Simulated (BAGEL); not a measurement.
**RI-MP2/6-31G(d) (density fitting with qzvpp-jkfit, spherical functions) run of C2H4BrF (SMILES CC(F)Br)**

What is the energy change on altering one bond length of C2H4BrF at RI-MP2/6-31G* (density fitting with qzvpp-jkfit, spherical functions)? 

Program for the calculation: BAGEL 1.2.2.

4 further runs of the same task are left out: 4 that didn't finish. Runs told in other sessions of the task aren't counted.

## Step 1: The structure to begin with

The species is C2H4BrF (8 atoms), meant as a singlet with charge 0. As SMILES, `CC(F)Br`. The shape is that of a PBE0-D4/def2-TZVP optimisation.

Bond lengths: C1–C2 1.498 Å, C2–F3 1.360 Å, C2–Br4 1.955 Å, C1–H5 1.090 Å, C1–H6 1.093 Å, C1–H7 1.090 Å, C2–H8 1.090 Å. Some angles: C1–C2–F3 110.4°, C1–C2–Br4 111.1°, F3–C2–Br4 108.4°, C1–C2–H8 113.8°, F3–C2–H8 108.2°, Br4–C2–H8 104.7°, C2–C1–H5 110.3°, C2–C1–H6 108.9°, C2–C1–H7 110.4°, H5–C1–H6 109.0°.

## Step 2: The energy at RI-MP2/6-31G(d) (density fitting with qzvpp-jkfit, spherical functions)

File mp2.json:

```json
{ "bagel": [

{
  "title": "molecule",
  "basis": "6-31gs.json",
  "df_basis": "qzvpp-jkfit",
  "angstrom": true,
  "geometry": [
    { "atom": "C", "xyz": [       0.098900,       0.803100,       0.052200 ] },
    { "atom": "C", "xyz": [      -0.106000,      -0.679500,       0.104600 ] },
    { "atom": "F", "xyz": [       0.941100,      -1.282000,       0.728500 ] },
    { "atom": "Br", "xyz": [      -0.268000,      -1.430300,      -1.693200 ] },
    { "atom": "H", "xyz": [      -0.749600,       1.285600,      -0.432300 ] },
    { "atom": "H", "xyz": [       0.190700,       1.183600,       1.072800 ] },
    { "atom": "H", "xyz": [       1.007900,       1.041000,      -0.500600 ] },
    { "atom": "H", "xyz": [      -1.022900,      -0.978600,       0.612000 ] }
  ]
},

{ "title": "hf" },

{ "title": "mp2", "ncore": 12 }

]}
```

The basis set 6-31G* is read from a file made from the Basis Set Exchange's data (not shown).

Command:

```bash
BAGEL_NUM_THREADS=1 BAGEL mp2.json > mp2.out
```

What it wrote:

```text
* using 1 threads per process

  ===============================================================
  ===============================================================

  *** Geometry ***

  { "atom" : "C", "xyz" : [      0.186894,      1.517639,      0.098644 ] },
  { "atom" : "C", "xyz" : [     -0.200311,     -1.284069,      0.197665 ] },
  { "atom" : "F", "xyz" : [      1.778421,     -2.422629,      1.376665 ] },
  { "atom" : "Br", "xyz" : [     -0.506447,     -2.702875,     -3.199684 ] },
  { "atom" : "H", "xyz" : [     -1.416539,      2.429432,     -0.816929 ] },
  { "atom" : "H", "xyz" : [      0.360371,      2.236680,      2.027298 ] },
  { "atom" : "H", "xyz" : [      1.904655,      1.967205,     -0.945997 ] },
  { "atom" : "H", "xyz" : [     -1.933001,     -1.849286,      1.156512 ] },

  Number of auxiliary basis functions:      565

  Since a DF basis is specified, we compute 2- and 3-index integrals:
    o Being stored without compression. Storage requirement is 0.030 GB

  Number of basis functions:       82
  Number of electrons      :       60

    * METHOD: MOLECULE                             0.30

  *** RHF ***

  === Nuclear Repulsion ===
   254.2277356840

      * DIIS with orbital gradients will be used.

  === RHF iteration (6-31gs.json) ===
      0      -2749.46399183          0.01534892           0.09
      1      -2749.56027609          0.00896116           0.08
      2      -2749.59444937          0.00148383           0.08
      3      -2749.59603897          0.00038255           0.08
      4      -2749.59614200          0.00009072           0.08
      5      -2749.59615402          0.00002570           0.08
      6      -2749.59615515          0.00000713           0.08
      7      -2749.59615522          0.00000313           0.08
      8      -2749.59615523          0.00000080           0.08
      9      -2749.59615523          0.00000027           0.08
     10      -2749.59615523          0.00000011           0.08
     11      -2749.59615523          0.00000004           0.08
     12      -2749.59615523          0.00000001           0.08
     13      -2749.59615523          0.00000000           0.08
    * SCF iteration converged.

    * Permanent dipole moment:
           (    0.437779,    -0.761917,    -0.424558) a.u.

    * METHOD: HF                                   1.41

  *** RHF ***

  === Nuclear Repulsion ===
   254.2277356840

      * DIIS with orbital gradients will be used.

  === RHF iteration (6-31gs.json) ===
      0      -2749.59615523          0.00000000           0.08
    * SCF iteration converged.

    * Permanent dipole moment:
           (    0.437779,    -0.761917,    -0.424558) a.u.

  === DF-MP2 calculation ===

    * freezing 12 orbitals
    * 3-index integral transformation done
    * assembly done

      MP2 correlation energy:   -0.6811239027      0.05

      MP2 total energy:       -2750.2772791322

    * METHOD: MP2                                  0.23

  ===============================================================
```

It took 2.1 s on 1 thread of Arm Neoverse V2, shared host; peak memory 0.14 GiB.

## Step 3: The distorted shape, same level

File mp2.json:

```json
{ "bagel" : [

{
  "title" : "molecule",
  "basis" : "6-31gs.json",
  "df_basis" : "qzvpp-jkfit",
  "angstrom" : "true",
  "geometry" : [
    { "atom" : "C", "xyz" : [    0.129642,    1.025539,    0.044338 ] },
    { "atom" : "C", "xyz" : [   -0.106000,   -0.679500,    0.104600 ] },
    { "atom" : "F", "xyz" : [    0.941100,   -1.282000,    0.728500 ] },
    { "atom" : "Br", "xyz" : [   -0.268000,   -1.430300,   -1.693200 ] },
    { "atom" : "H", "xyz" : [   -0.718858,    1.508039,   -0.440162 ] },
    { "atom" : "H", "xyz" : [    0.221442,    1.406039,    1.064938 ] },
    { "atom" : "H", "xyz" : [    1.038642,    1.263439,   -0.508462 ] },
    { "atom" : "H", "xyz" : [   -1.022900,   -0.978600,    0.612000 ] }
  ]
},
{
  "title" : "hf"
},
{
  "title" : "mp2",
  "ncore" : 12
}

]}
```

The basis set 6-31G* is read from a file made from the Basis Set Exchange's data (not shown).

Command:

```bash
BAGEL_NUM_THREADS=1 BAGEL mp2.json > mp2.out
```

What it wrote:

```text
* using 1 threads per process

  ===============================================================
  ===============================================================

  *** Geometry ***

  { "atom" : "C", "xyz" : [      0.244988,      1.937988,      0.083787 ] },
  { "atom" : "C", "xyz" : [     -0.200311,     -1.284069,      0.197665 ] },
  { "atom" : "F", "xyz" : [      1.778421,     -2.422629,      1.376665 ] },
  { "atom" : "Br", "xyz" : [     -0.506447,     -2.702875,     -3.199684 ] },
  { "atom" : "H", "xyz" : [     -1.358445,      2.849781,     -0.831786 ] },
  { "atom" : "H", "xyz" : [      0.418465,      2.657029,      2.012441 ] },
  { "atom" : "H", "xyz" : [      1.962749,      2.387554,     -0.960854 ] },
  { "atom" : "H", "xyz" : [     -1.933001,     -1.849286,      1.156512 ] },

  Number of auxiliary basis functions:      565

  Since a DF basis is specified, we compute 2- and 3-index integrals:
    o Being stored without compression. Storage requirement is 0.030 GB

  Number of basis functions:       82
  Number of electrons      :       60

    * METHOD: MOLECULE                             0.30

  *** RHF ***

  === Nuclear Repulsion ===
   247.5921643002

      * DIIS with orbital gradients will be used.

  === RHF iteration (6-31gs.json) ===
      0      -2749.43831198          0.01589267           0.09
      1      -2749.53352745          0.00978065           0.08
      2      -2749.57432197          0.00143340           0.08
      3      -2749.57592388          0.00034137           0.08
      4      -2749.57601651          0.00009223           0.08
      5      -2749.57602891          0.00002256           0.08
      6      -2749.57602983          0.00000580           0.08
      7      -2749.57602989          0.00000231           0.08
      8      -2749.57602990          0.00000076           0.08
      9      -2749.57602990          0.00000023           0.08
     10      -2749.57602990          0.00000009           0.08
     11      -2749.57602990          0.00000003           0.08
     12      -2749.57602990          0.00000001           0.08
    * SCF iteration converged.

    * Permanent dipole moment:
           (    0.425983,    -0.786186,    -0.406491) a.u.

    * METHOD: HF                                   1.33

  *** RHF ***

  === Nuclear Repulsion ===
   247.5921643002

      * DIIS with orbital gradients will be used.

  === RHF iteration (6-31gs.json) ===
      0      -2749.57602990          0.00000000           0.08
    * SCF iteration converged.

    * Permanent dipole moment:
           (    0.425983,    -0.786186,    -0.406491) a.u.

  === DF-MP2 calculation ===

    * freezing 12 orbitals
    * 3-index integral transformation done
    * assembly done

      MP2 correlation energy:   -0.6823135239      0.05

      MP2 total energy:       -2750.2583434205

    * METHOD: MP2                                  0.24

  ===============================================================
```

Wall time 2 s (1 thread of Arm Neoverse V2, shared host); peak memory 0.14 GiB.

## Step 4: What came out

At RI-MP2/6-31G* (density fitting with qzvpp-jkfit, spherical functions), 12 core orbitals frozen:

| quantity | value |
| --- | --- |
| first shape: total energy | -2750.27728 Eh |
| first shape: correlation energy (12 core orbitals frozen) | -681.1 mEh |
| distorted shape: total energy | -2750.25834 Eh |
| distorted shape: correlation energy (12 core orbitals frozen) | -682.3 mEh |
| energy change with the C1–C2 bond stretched from 1.498 to 1.722 Å | 0.515 eV |

With the C1–C2 bond stretched from 1.498 to 1.722 Å the energy rises by 0.52 eV (49.7 kJ/mol). The first shape isn't relaxed at this level, so the change isn't measured from a minimum.
